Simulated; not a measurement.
# In4SbAs3: the cell at several levels of theory

Cell and atoms of In4SbAs3 as one 8-atom ordering (R3m) on the zincblende lattice are relaxed in turn with PBE and r2SCAN. This is a trial cell built on a prototype, not taken from a measured structure, and it needn't be the compound's ground state.

The runs shown are made with an electronic-structure code. PAW datasets, plane waves, zero pressure. These are computed values for a spin-unpolarised cell that may be hypothetical; none is a measurement.

### Step 1. The cell

Space group R3m (No. 160), trigonal; a = 4.290 Å, c = 42.031 Å in the conventional setting, 27.91 Å³ an atom. 

The structure in full:

Space group R3m:H (No. 160). a = 4.290 Å, b = 4.290 Å, c = 42.031 Å, α = 90.00°, β = 90.00°, γ = 120.00°
```csv
atom,site,symmetry,x,y,z
As,3a,3m,0.0000,0.0000,0.0000
As,3a,3m,0.0000,0.0000,0.2500
As,3a,3m,0.3333,0.6667,0.1667
Sb,3a,3m,0.6667,0.3333,0.0833
In,3a,3m,0.0000,0.0000,0.3125
In,3a,3m,0.3333,0.6667,0.2292
In,3a,3m,0.6667,0.3333,0.1458
In,3a,3m,0.0000,0.0000,0.0625
```

### Step 2. Relaxing with PBE

Contents of input.yaml:

```yaml
crystal:
  lattice:
    - [2.1448752809, 1.2383443208, 14.0102666667]
    - [-2.1448752809, 1.2383443208, 14.0102666667]
    - [0.0, -2.4766886416, 14.0102666667]
  atoms:
    - { symbol: As, position: [0.0, 0.0, 0.0] }
    - { symbol: As, position: [0.75, 0.75, 0.75] }
    - { symbol: As, position: [0.5, 0.5, 0.5] }
    - { symbol: Sb, position: [0.25, 0.25, 0.25] }
    - { symbol: In, position: [0.6875, 0.6875, 0.6875] }
    - { symbol: In, position: [0.4375, 0.4375, 0.4375] }
    - { symbol: In, position: [0.1875, 0.1875, 0.1875] }
    - { symbol: In, position: [0.9375, 0.9375, 0.9375] }
kpoints:
  mp_grid: { grid: [6, 6, 6] }
hamiltonian:
  xc: pbe
scf:
  occupations: { method: fermi_dirac, width: 0.02 }
relax:
  f_tol: 0.005
  cell: {}
```

Run with:

```console
$ dft run input.yaml --threads 4 --pin off --max-ram 6451MiB --backend cpu --events-out ev --progress --plain --runs-dir out
```

What it wrote:

```text
Warning: RAYON_NUM_THREADS=4 ignored (pool sized by the plan → 4); use --threads N
basis.fft_grid_basis auto: the FFT boxes are laid along the combinations [[1, 0, -1], [0, 1, -1], [0, 0, 1]] of the cell's own vectors, 4.290, 4.290 and 14.227 Å long. The dense box has 30×30×96 points. Along the cell's own vectors, as sized, it would have 96×96×96, 10.24 times as many. Of the 6 symmetry operations that the crystal satisfies within crystal.symmetry.tolerance (time reversal apart; of a slab, those that keep its plane) the dense box along the cell's own vectors carries 6, and the one as laid loses 4 of those. basis.fft_grid_basis: typed keeps the cell's own vectors: state it where this run's energies or levels are differenced outside the engine with another run's, or held beside a run that keeps those vectors.
Engine: dft, aarch64-unknown-linux-gnu
Pseudopotentials: kind: paw
Pseudopotential: As, paw, valence charge 15, recommended cutoff 420 eV (normal), As.paw
Pseudopotential: Sb, paw, valence charge 15, recommended cutoff 420 eV (normal), Sb.paw
Pseudopotential: In, paw, valence charge 13, recommended cutoff 420 eV (normal), In.paw
Functional definition: PBE
  parameter kappa = 0.804
  parameter beta = 0.06672455060314922
  exchange = pbe_x(kappa = kappa, mu = beta*pi^2/3)
  correlation = pbe_c(beta = beta)
Crystal: 8 atoms, lattice volume = 223.276 Å³
Basis set: ecut = 420 eV, 4349 PW (Γ), FFT grids on a1−a3, a2−a3, a3, exchange–correlation on 60×60×192 points (8 copies of the dense FFT grid, shifted against one another)
Bands: 68, of which v1, the nominal top of the filled ones, is band 56 counted from 1 (55 counted from 0)
Symmetry: 6 space group operations
Space group: R3m (ITA 160), of the structure as read, at distance tolerance 6.1e-5 Å
k-points: 32 of 216 (time reversal used)
Non-local potential: As, projectors of the file, l = 0: 2, l = 1: 2, l = 2: 3, l = 3: 1
Non-local potential: Sb, projectors of the file, l = 0: 2, l = 1: 2, l = 2: 2, l = 3: 2
Non-local potential: In, projectors of the file, l = 0: 2, l = 1: 2, l = 2: 2, l = 3: 2
PAW form: soft (Blöchl's): semilocal exchange-correlation on the pseudo side does not see the compensation charge
PAW one-centre angular grid: As, 590 points (default); XC on 64 Gauss nodes
PAW one-centre angular grid: Sb, 590 points (default); XC on 64 Gauss nodes
PAW one-centre angular grid: In, 590 points (default); XC on 64 Gauss nodes
Initial density: superposition of atomic densities (neutral atoms: chi_scale 0, normalization atom), corrected by the library's trained network
Initial wavefunctions: pseudopotential atomic-orbital guess
Functional: x = pbe(κ = 0.804, μ = 0.2195149727645171), c = pbe(β = 0.06672455060314922)
SCF iter   1: F=—  HF=-43445.092849 eV  |F-HF|=—  |Δ(HF+E_count)|=         —  Δρ=2.16e-3  dr2=2.96e-2  ethr=1.77e-3  ⟨swp⟩=6.4  Hψ=8939  notcnv=0  defer=7
preconditioner: auto → LDOS  [insulator: Δε(μ)=0.409 eV  Ē_g=14.036 eV  σ=0.020 eV  W_gap=0.74  n_scr=58 (ndim 8)  ℏωp=21.1 eV  f_vac=0.092  D(μ)=0.38/eV (n_scr^D=2)  ε∞_Penn≈3.3  β→1.0]
SCF iter   2: F=—  HF=-43445.092740 eV  |F-HF|=—  |Δ(HF+E_count)|=   1.09e-4  Δρ=2.06e-3  dr2=3.15e-2  ethr=2.65e-5  ⟨swp⟩=4.0  Hψ=4965  notcnv=0  defer=194
SCF iter   3: F=—  HF=-43445.085204 eV  |F-HF|=—  |Δ(HF+E_count)|=   7.54e-3  Δρ=5.55e-4  dr2=4.39e-3  ethr=2.65e-5  ⟨swp⟩=3.3  Hψ=3701  notcnv=0  defer=194
SCF iter   4: F=—  HF=-43445.084326 eV  |F-HF|=—  |Δ(HF+E_count)|=   8.77e-4  Δρ=1.44e-4  dr2=1.30e-4  ethr=3.92e-6  ⟨swp⟩=2.3  Hψ=3209  notcnv=0  defer=194
SCF iter   5: F=—  HF=-43445.084289 eV  |F-HF|=—  |Δ(HF+E_count)|=   3.75e-5  Δρ=3.55e-5  dr2=3.86e-6  ethr=1.16e-7  ⟨swp⟩=2.0  Hψ=3775  notcnv=0  defer=194
SCF iter   6: F=—  HF=-43445.084211 eV  |F-HF|=—  |Δ(HF+E_count)|=   7.71e-5  Δρ=1.55e-5  dr2=2.09e-6  ethr=3.44e-9  ⟨swp⟩=2.0  Hψ=3258  notcnv=0  defer=194
SCF iter   7: F=—  HF=-43445.084211 eV  |F-HF|=—  |Δ(HF+E_count)|=   1.53e-7  Δρ=5.50e-6  dr2=1.10e-7  ethr=1.86e-9  ⟨swp⟩=2.0  Hψ=2836  notcnv=0  defer=194
SCF iter   8: F=-43445.084211 eV  HF=-43445.084211 eV  |F-HF|=7.33e-9  |Δ(HF+E_count)|=   8.16e-8  Δρ=1.94e-6  dr2=8.67e-9  ethr=8.93e-11  ⟨swp⟩=4.0  Hψ=7039  notcnv=0
SCF 1 converged in 8 iterations: F = -43445.084211 eV  dr2 = 8.67e-9
relax step   1: F+E_penalty+E_count = -43445.08421139 eV  Δ(F+E_penalty+E_count) = +0.000e0 eV  max|allowed force component| = 1.337e0 eV/Å  Δτ_max = 0.0000 Å  P = +7.169 GPa  Ω = 223.276 Å³  (8 SCF iters, dr2 threshold 1.00e-7 eV, accepted)
Crystal: 8 atoms, lattice volume = 250.632 Å³
Basis set: ecut = 420 eV, 4921 PW (Γ), FFT grids on a1−a3, a2−a3, a3, exchange–correlation on 60×60×192 points (8 copies of the dense FFT grid, shifted against one another)
Initial density: handed on by an earlier stage of this run
Initial wavefunctions: those handed on with the density
iter 1 solved again at ethr=2.16e-4 eV; its pass at ethr=3.10e-3 eV (dr2=2.42e-1 eV) is discarded
SCF iter   1: F=—  HF=-43445.827433 eV  |F-HF|=—  |Δ(HF+E_count)|=         —  Δρ=9.37e-3  dr2=2.43e-1  ethr=2.16e-4  ⟨swp⟩=2.3  Hψ=11454  notcnv=0
preconditioner: auto → LDOS  [metal: Δε(μ)=0.051 eV  Ē_g=13.588 eV  σ=0.020 eV  W_gap=0.48  n_scr=58 (ndim 8)  ℏωp=19.9 eV  f_vac=0.136  D(μ)=1.11/eV (n_scr^D=4)  β→1.0]
SCF iter   2: F=—  HF=-43445.884196 eV  |F-HF|=—  |Δ(HF+E_count)|=   5.68e-2  Δρ=6.42e-3  dr2=5.12e-1  ethr=2.16e-4  ⟨swp⟩=4.3  Hψ=5365  notcnv=0  defer=61
SCF iter   3: F=—  HF=-43445.793843 eV  |F-HF|=—  |Δ(HF+E_count)|=   9.04e-2  Δρ=1.61e-3  dr2=3.75e-2  ethr=2.16e-4  ⟨swp⟩=3.3  Hψ=4281  notcnv=0  defer=181
SCF iter   4: F=—  HF=-43445.790424 eV  |F-HF|=—  |Δ(HF+E_count)|=   3.42e-3  Δρ=7.32e-4  dr2=4.54e-3  ethr=3.35e-5  ⟨swp⟩=2.7  Hψ=2612  notcnv=0  defer=192
SCF iter   5: F=—  HF=-43445.789705 eV  |F-HF|=—  |Δ(HF+E_count)|=   7.18e-4  Δρ=2.78e-4  dr2=8.36e-4  ethr=4.06e-6  ⟨swp⟩=2.1  Hψ=3554  notcnv=0  defer=192
SCF iter   6: F=—  HF=-43445.789655 eV  |F-HF|=—  |Δ(HF+E_count)|=   5.08e-5  Δρ=1.33e-4  dr2=1.03e-4  ethr=7.47e-7  ⟨swp⟩=2.0  Hψ=2521  notcnv=0  defer=192
SCF iter   7: F=—  HF=-43445.789550 eV  |F-HF|=—  |Δ(HF+E_count)|=   1.05e-4  Δρ=4.23e-5  dr2=1.80e-5  ethr=9.19e-8  ⟨swp⟩=2.0  Hψ=3917  notcnv=0  defer=192
SCF iter   8: F=—  HF=-43445.789547 eV  |F-HF|=—  |Δ(HF+E_count)|=   2.60e-6  Δρ=1.87e-5  dr2=8.58e-7  ethr=1.61e-8  ⟨swp⟩=2.0  Hψ=3781  notcnv=0  defer=192
SCF iter   9: F=-43445.789547 eV  HF=-43445.789548 eV  |F-HF|=9.73e-8  |Δ(HF+E_count)|=   5.45e-7  Δρ=7.19e-6  dr2=2.21e-7  ethr=7.14e-10  ⟨swp⟩=4.1  Hψ=7694  notcnv=0
SCF 2 converged in 9 iterations: F = -43445.789547 eV  dr2 = 2.21e-7
relax step   2: F+E_penalty+E_count = -43445.78954745 eV  Δ(F+E_penalty+E_count) = -7.053e-1 eV  max|allowed force component| = 3.773e-1 eV/Å  Δτ_max = 0.1946 Å  P = -0.013 GPa  Ω = 250.632 Å³  energy of the carried Pulay correction = -6.011e-3 eV  (9 SCF iters, dr2 threshold 8.00e-7 eV, accepted)
Crystal: 8 atoms, lattice volume = 250.791 Å³
iter 1 solved again at ethr=1.27e-5 eV; its pass at ethr=3.10e-3 eV (dr2=1.42e-2 eV) is discarded
SCF iter   1: F=—  HF=-43445.812629 eV  |F-HF|=—  |Δ(HF+E_count)|=         —  Δρ=2.19e-3  dr2=1.44e-2  ethr=1.27e-5  ⟨swp⟩=3.7  Hψ=9716  notcnv=0
preconditioner: auto → LDOS  [insulator: Δε(μ)=0.082 eV  Ē_g=13.552 eV  σ=0.020 eV  W_gap=0.57  n_scr=58 (ndim 8)  ℏωp=19.9 eV  f_vac=0.115  D(μ)=1.02/eV (n_scr^D=2)  ε∞_Penn≈3.2  β→1.0]
SCF iter   2: F=—  HF=-43445.823224 eV  |F-HF|=—  |Δ(HF+E_count)|=   1.06e-2  Δρ=1.94e-3  dr2=8.62e-2  ethr=1.27e-5  ⟨swp⟩=4.9  Hψ=5056  notcnv=0  defer=13  recentre
SCF iter   3: F=—  HF=-43445.809251 eV  |F-HF|=—  |Δ(HF+E_count)|=   1.40e-2  Δρ=8.62e-4  dr2=2.42e-3  ethr=1.27e-5  ⟨swp⟩=4.4  Hψ=4550  notcnv=0  defer=35
SCF iter   4: F=—  HF=-43445.808795 eV  |F-HF|=—  |Δ(HF+E_count)|=   4.56e-4  Δρ=1.75e-4  dr2=3.74e-4  ethr=2.16e-6  ⟨swp⟩=2.0  Hψ=3591  notcnv=0  defer=109
SCF iter   5: F=—  HF=-43445.808605 eV  |F-HF|=—  |Δ(HF+E_count)|=   1.90e-4  Δρ=4.86e-5  dr2=1.80e-5  ethr=3.34e-7  ⟨swp⟩=2.0  Hψ=3125  notcnv=0  defer=109
SCF iter   6: F=—  HF=-43445.808604 eV  |F-HF|=—  |Δ(HF+E_count)|=   1.11e-6  Δρ=2.20e-5  dr2=2.88e-6  ethr=1.61e-8  ⟨swp⟩=2.0  Hψ=3751  notcnv=0  defer=109
SCF iter   7: F=-43445.808604 eV  HF=-43445.808604 eV  |F-HF|=3.50e-8  |Δ(HF+E_count)|=   9.32e-8  Δρ=9.04e-6  dr2=2.05e-7  ethr=7.14e-10  ⟨swp⟩=4.2  Hψ=7530  notcnv=0
SCF 3 converged in 7 iterations: F = -43445.808604 eV  dr2 = 2.05e-7
relax step   3: F+E_penalty+E_count = -43445.80860400 eV  Δ(F+E_penalty+E_count) = -1.906e-2 eV  max|allowed force component| = 8.576e-2 eV/Å  Δτ_max = 0.0420 Å  P = -0.066 GPa  Ω = 250.791 Å³  energy of the carried Pulay correction = -6.044e-3 eV  (7 SCF iters, dr2 threshold 8.00e-7 eV, accepted)
Crystal: 8 atoms, lattice volume = 250.616 Å³
iter 1 solved again at ethr=2.03e-6 eV; its pass at ethr=3.10e-3 eV (dr2=2.28e-3 eV) is discarded
SCF iter   1: F=—  HF=-43445.811864 eV  |F-HF|=—  |Δ(HF+E_count)|=         —  Δρ=8.97e-4  dr2=2.34e-3  ethr=2.03e-6  ⟨swp⟩=3.9  Hψ=9249  notcnv=0
preconditioner: auto → LDOS  [insulator: Δε(μ)=0.093 eV  Ē_g=13.554 eV  σ=0.020 eV  W_gap=0.58  n_scr=58 (ndim 8)  ℏωp=19.9 eV  f_vac=0.114  D(μ)=1.01/eV (n_scr^D=2)  ε∞_Penn≈3.2  β→1.0]
SCF iter   2: F=—  HF=-43445.813276 eV  |F-HF|=—  |Δ(HF+E_count)|=   1.41e-3  Δρ=6.91e-4  dr2=1.18e-2  ethr=2.03e-6  ⟨swp⟩=4.5  Hψ=4515  notcnv=0  defer=1  recentre
SCF iter   3: F=—  HF=-43445.811481 eV  |F-HF|=—  |Δ(HF+E_count)|=   1.80e-3  Δρ=3.76e-4  dr2=9.72e-4  ethr=2.03e-6  ⟨swp⟩=4.0  Hψ=4622  notcnv=0  defer=16
SCF iter   4: F=—  HF=-43445.811329 eV  |F-HF|=—  |Δ(HF+E_count)|=   1.51e-4  Δρ=6.60e-5  dr2=2.61e-5  ethr=8.68e-7  ⟨swp⟩=1.9  Hψ=2376  notcnv=0  defer=18
SCF iter   5: F=—  HF=-43445.811209 eV  |F-HF|=—  |Δ(HF+E_count)|=   1.20e-4  Δρ=2.44e-5  dr2=7.73e-6  ethr=2.33e-8  ⟨swp⟩=2.2  Hψ=3203  notcnv=0  defer=18
SCF iter   6: F=-43445.811208 eV  HF=-43445.811208 eV  |F-HF|=5.47e-8  |Δ(HF+E_count)|=   9.48e-7  Δρ=1.19e-5  dr2=3.08e-7  ethr=4.10e-10  ⟨swp⟩=4.0  Hψ=8667  notcnv=0
SCF 4 converged in 6 iterations: F = -43445.811208 eV  dr2 = 3.08e-7
relax step   4: F+E_penalty+E_count = -43445.81120827 eV  Δ(F+E_penalty+E_count) = -2.604e-3 eV  max|allowed force component| = 1.440e-2 eV/Å  Δτ_max = 0.0197 Å  P = -0.038 GPa  Ω = 250.616 Å³  energy of the carried Pulay correction = -6.008e-3 eV  (6 SCF iters, dr2 threshold 4.60e-7 eV, accepted)
Crystal: 8 atoms, lattice volume = 250.425 Å³
iter 1 solved again at ethr=1.58e-8 eV; its pass at ethr=3.10e-3 eV (dr2=1.77e-5 eV) is discarded
SCF iter   1: F=—  HF=-43445.811429 eV  |F-HF|=—  |Δ(HF+E_count)|=         —  Δρ=5.98e-5  dr2=1.66e-5  ethr=1.58e-8  ⟨swp⟩=2.3  Hψ=8427  notcnv=0
preconditioner: auto → LDOS  [insulator: Δε(μ)=0.100 eV  Ē_g=13.557 eV  σ=0.020 eV  W_gap=0.58  n_scr=58 (ndim 8)  ℏωp=19.9 eV  f_vac=0.114  D(μ)=1.00/eV (n_scr^D=2)  ε∞_Penn≈3.2  β→1.0]
SCF iter   2: F=—  HF=-43445.811420 eV  |F-HF|=—  |Δ(HF+E_count)|=   8.95e-6  Δρ=4.47e-5  dr2=4.93e-5  ethr=1.48e-8  ⟨swp⟩=2.0  Hψ=3332  notcnv=0
SCF iter   3: F=—  HF=-43445.811409 eV  |F-HF|=—  |Δ(HF+E_count)|=   1.06e-5  Δρ=1.87e-5  dr2=1.00e-5  ethr=1.48e-8  ⟨swp⟩=2.0  Hψ=3332  notcnv=0
SCF iter   4: F=—  HF=-43445.811305 eV  |F-HF|=—  |Δ(HF+E_count)|=   1.04e-4  Δρ=7.57e-6  dr2=9.33e-7  ethr=8.96e-9  ⟨swp⟩=2.0  Hψ=2406  notcnv=0
SCF iter   5: F=—  HF=-43445.811305 eV  |F-HF|=—  |Δ(HF+E_count)|=   1.53e-7  Δρ=2.16e-6  dr2=3.85e-8  ethr=8.33e-10  ⟨swp⟩=2.0  Hψ=3961  notcnv=0
SCF iter   6: F=-43445.811305 eV  HF=-43445.811305 eV  |F-HF|=4.67e-9  |Δ(HF+E_count)|=   3.03e-9  Δρ=1.05e-6  dr2=7.46e-9  ethr=1.16e-11  ⟨swp⟩=5.0  Hψ=7993  notcnv=0
SCF 5 converged in 6 iterations: F = -43445.811305 eV  dr2 = 7.46e-9
relax step   5: F+E_penalty+E_count = -43445.81130505 eV  Δ(F+E_penalty+E_count) = -9.678e-5 eV  max|allowed force component| = 2.367e-3 eV/Å  Δτ_max = 0.0016 Å  P = -0.007 GPa  Ω = 250.425 Å³  energy of the carried Pulay correction = -5.969e-3 eV  (6 SCF iters, dr2 threshold 1.30e-8 eV, accepted)
Basis set: ecut = 420 eV, 4921 PW (Γ), FFT grids on a1−a3, a2−a3, a3, exchange–correlation on 60×60×200 points (8 copies of the dense FFT grid, shifted against one another)
Initial wavefunctions: pseudopotential atomic-orbital guess (no wavefunctions were taken with the density)
iter 1 solved again at ethr=3.05e-7 eV; its pass at ethr=3.10e-3 eV (dr2=3.41e-4 eV) is discarded
SCF iter   1: F=—  HF=-43445.816487 eV  |F-HF|=—  |Δ(HF+E_count)|=         —  Δρ=1.52e-4  dr2=1.05e-5  ethr=3.05e-7  ⟨swp⟩=3.0  Hψ=14285  notcnv=0
preconditioner: auto → LDOS  [insulator: Δε(μ)=0.099 eV  Ē_g=13.557 eV  σ=0.020 eV  W_gap=0.58  n_scr=58 (ndim 8)  ℏωp=19.9 eV  f_vac=0.115  D(μ)=1.00/eV (n_scr^D=2)  ε∞_Penn≈3.2  β→1.0]
SCF iter   2: F=—  HF=-43445.816606 eV  |F-HF|=—  |Δ(HF+E_count)|=   1.19e-4  Δρ=6.22e-5  dr2=6.65e-6  ethr=9.38e-9  ⟨swp⟩=2.0  Hψ=3970  notcnv=0
SCF iter   3: F=—  HF=-43445.816638 eV  |F-HF|=—  |Δ(HF+E_count)|=   3.21e-5  Δρ=1.41e-5  dr2=4.98e-7  ethr=5.94e-9  ⟨swp⟩=2.0  Hψ=3957  notcnv=0
SCF iter   4: F=—  HF=-43445.816638 eV  |F-HF|=—  |Δ(HF+E_count)|=   1.39e-7  Δρ=3.17e-6  dr2=9.78e-8  ethr=4.45e-10  ⟨swp⟩=2.0  Hψ=3971  notcnv=0
SCF iter   5: F=—  HF=-43445.816638 eV  |F-HF|=—  |Δ(HF+E_count)|=   7.89e-9  Δρ=1.01e-6  dr2=3.97e-9  ethr=8.73e-11  ⟨swp⟩=2.7  Hψ=3772  notcnv=0
SCF iter   6: F=—  HF=-43445.816638 eV  |F-HF|=—  |Δ(HF+E_count)|=   2.33e-9  Δρ=4.04e-7  dr2=2.63e-9  ethr=3.54e-12  ⟨swp⟩=2.0  Hψ=3332  notcnv=0
SCF iter   7: F=-43445.816638 eV  HF=-43445.816638 eV  |F-HF|=1.46e-11  |Δ(HF+E_count)|=  2.18e-10  Δρ=1.50e-7  dr2=4.05e-11  ethr=1.00e-12  ⟨swp⟩=4.0  Hψ=8389  notcnv=0
SCF 6 converged in 7 iterations: F = -43445.816638 eV  dr2 = 4.05e-11
relax step   6: F+E_penalty+E_count = -43445.81663817 eV  Δ(F+E_penalty+E_count) = -5.333e-3 eV  max|allowed force component| = 2.306e-3 eV/Å  Δτ_max = 0.0000 Å  P = -0.014 GPa  Ω = 250.425 Å³  stress off target by 1.52e-2 GPa  SCF on the basis re-selected at this cell (its energy is not comparable with the rows above)  (7 SCF iters)
basis re-selected at this cell: Δ(F+E_penalty+E_count) = -5.333e-3 eV, ΔP = -0.007 GPa vs the last step (what re-selecting the basis moved, of the pressure what is left beyond the Pulay correction that the steps carried, after the strain that the cell walked since its last selection, with what the two solves' SCF thresholds leave and, on support functions, any second-order correction that the steps lacked; it is no measure of the basis error at this ecutwfc). The dense FFT grid was sized anew with the basis: this SCF ran on 30×30×100 points, the steps before it on 30×30×96, so part of this shift can come from that change (see relax.cell in the input reference). This SCF's stress stands 1.52e-2 GPa from its target on what of the cell is left free (relax.cell.stress_tol is 5.00e-2 GPa) and its largest allowed force component is 2.31e-3 eV/Å (relax.f_tol is 5.00e-3 eV/Å): within both
SCF converged after 7 iterations
Free energy (F): -43445.816638 eV
Harris-Foulkes:  -43445.816638 eV  (|F-HF|=1.46e-11)
Internal energy: -43445.815422 eV  (E = F + TS)
E sigma→0 (E₀):  -43445.816030 eV
Entropy (-TS):   -0.001216 eV (-0.152 meV/atom)
Fermi energy:    7.140755 eV
--- Per-component energies (eV) ---
  E_band       = -1282.463850
  E_kinetic    = 1484.776870
  E_local      = -13484.981607  (includes V_loc(G=0)·N_el)
  E_nonlocal   = -180.259675
  E_hartree    = 6320.829994
  E_xc         = -1234.464029
  E_vxc        = -727.471719  (∫ρ·V_xc dr)
  E_paw        = -26703.058522  (= ΣΔE_a)
  E_vpaw       = -1016.187756  (= ΣTr[D̂ρ^β])
  E_aug_tail   = 0.000126  (compensation charges beyond the density's cutoff)
  E_ewald      = -9648.658579
  E_smearing   = -0.001216  (= −TS)
  E_closure    = 0.000000  (closes the sum)
  Σ components = -43445.816638   (vs F -43445.816638, Δ=0.00e0)
--- Forces (eV/Å), atoms counted from 1 ---
  atom   1  As     0.00000000     0.00000000    -0.00202396
  atom   2  As     0.00000000     0.00000000     0.00230546
  atom   3  As     0.00000000     0.00000000     0.00011596
  atom   4  Sb     0.00000000     0.00000000    -0.00017317
  atom   5  In    -0.00000000    -0.00000000    -0.00125623
  atom   6  In    -0.00000000    -0.00000000    -0.00121964
  atom   7  In    -0.00000000    -0.00000000     0.00145677
  atom   8  In    -0.00000000    -0.00000000     0.00079435
  max |Σ_I F_I| component: 4.53e-7 eV/Å
--- Stress (GPa, compression-positive) ---
       -0.012729       0.000000      -0.000000
        0.000000      -0.012729       0.000000
       -0.000000       0.000000      -0.015177
  P = ⅓ Tr σ = -0.0135 GPa (-0.135 kbar)
--- Relaxed structure (5 steps of the walk, 5 accepted, 1 SCFs on fresh bases) ---
  F+E_penalty+E_count = -43445.81663817 eV   max|allowed force component| = 2.306e-3 eV/Å   (the final SCF, on the basis selected at the relaxed cell)
  cell:  # Å, volume = 250.4253 Å³
    - [2.2282899419329585, 1.2865037978075313, 14.559420816205442]
    - [-2.2282899419329585, 1.2865037978075313, 14.559420816205442]
    - [-4.7442609997643945e-33, -2.5730075956150587, 14.559420816205442]
  atoms:
    - { symbol: As, position: [0.0025093857916977953, 0.0025093857916977953, 0.0025093857916977996] }
    - { symbol: As, position: [0.7500748482456959, 0.7500748482456959, 0.7500748482456959] }
    - { symbol: As, position: [0.4977172527571842, 0.4977172527571842, 0.4977172527571842] }
    - { symbol: Sb, position: [0.24954312992295619, 0.24954312992295619, 0.24954312992295619] }
    - { symbol: In, position: [0.6886480512870504, 0.6886480512870504, 0.6886480512870504] }
    - { symbol: In, position: [0.43623369179670485, 0.43623369179670485, 0.43623369179670485] }
    - { symbol: In, position: [0.18388727620509693, 0.18388727620509693, 0.18388727620509693] }
    - { symbol: In, position: [0.9413863639936138, 0.9413863639936138, 0.9413863639936135] }
```

Run time: 2.2 min. Hardware: 4 threads of Arm Neoverse N1, shared host; peak memory 0.9 GiB.

The steps:

| step | energy change (meV/atom) | largest force (eV/Å) | pressure (GPa) | volume (Å³/atom) |
| --- | --- | --- | --- | --- |
| 1 | 0.0 | 1.3367 | 7.17 | 27.909 |
| 2 | -88.2 | 0.3773 | -0.01 | 31.329 |
| 3 | -90.5 | 0.0858 | -0.07 | 31.349 |
| 4 | -90.9 | 0.0144 | -0.04 | 31.327 |
| 5 | -90.9 | 0.0024 | -0.01 | 31.303 |
| 6 | -91.6 | 0.0023 | -0.01 | 31.303 |

Step 6 solves the same cell on a plane-wave basis chosen anew, so the energy can jump there without a move.

The table lists every geometry solved, with passes on a fresh basis, whose energies don't compare exactly with the rows above.

|  | before | after | change |
| --- | --- | --- | --- |
| a (Å) | 4.290 | 4.457 | +3.89 % |
| c (Å) | 42.031 | 43.678 | +3.92 % |
| volume (Å³/atom) | 27.909 | 31.303 | +12.16 % |
| shortest distance (Å) | 2.627 | 2.670 | +1.63 % |
| space group | R3m | R3m | same |

(Part 1 of 2 ends here.)
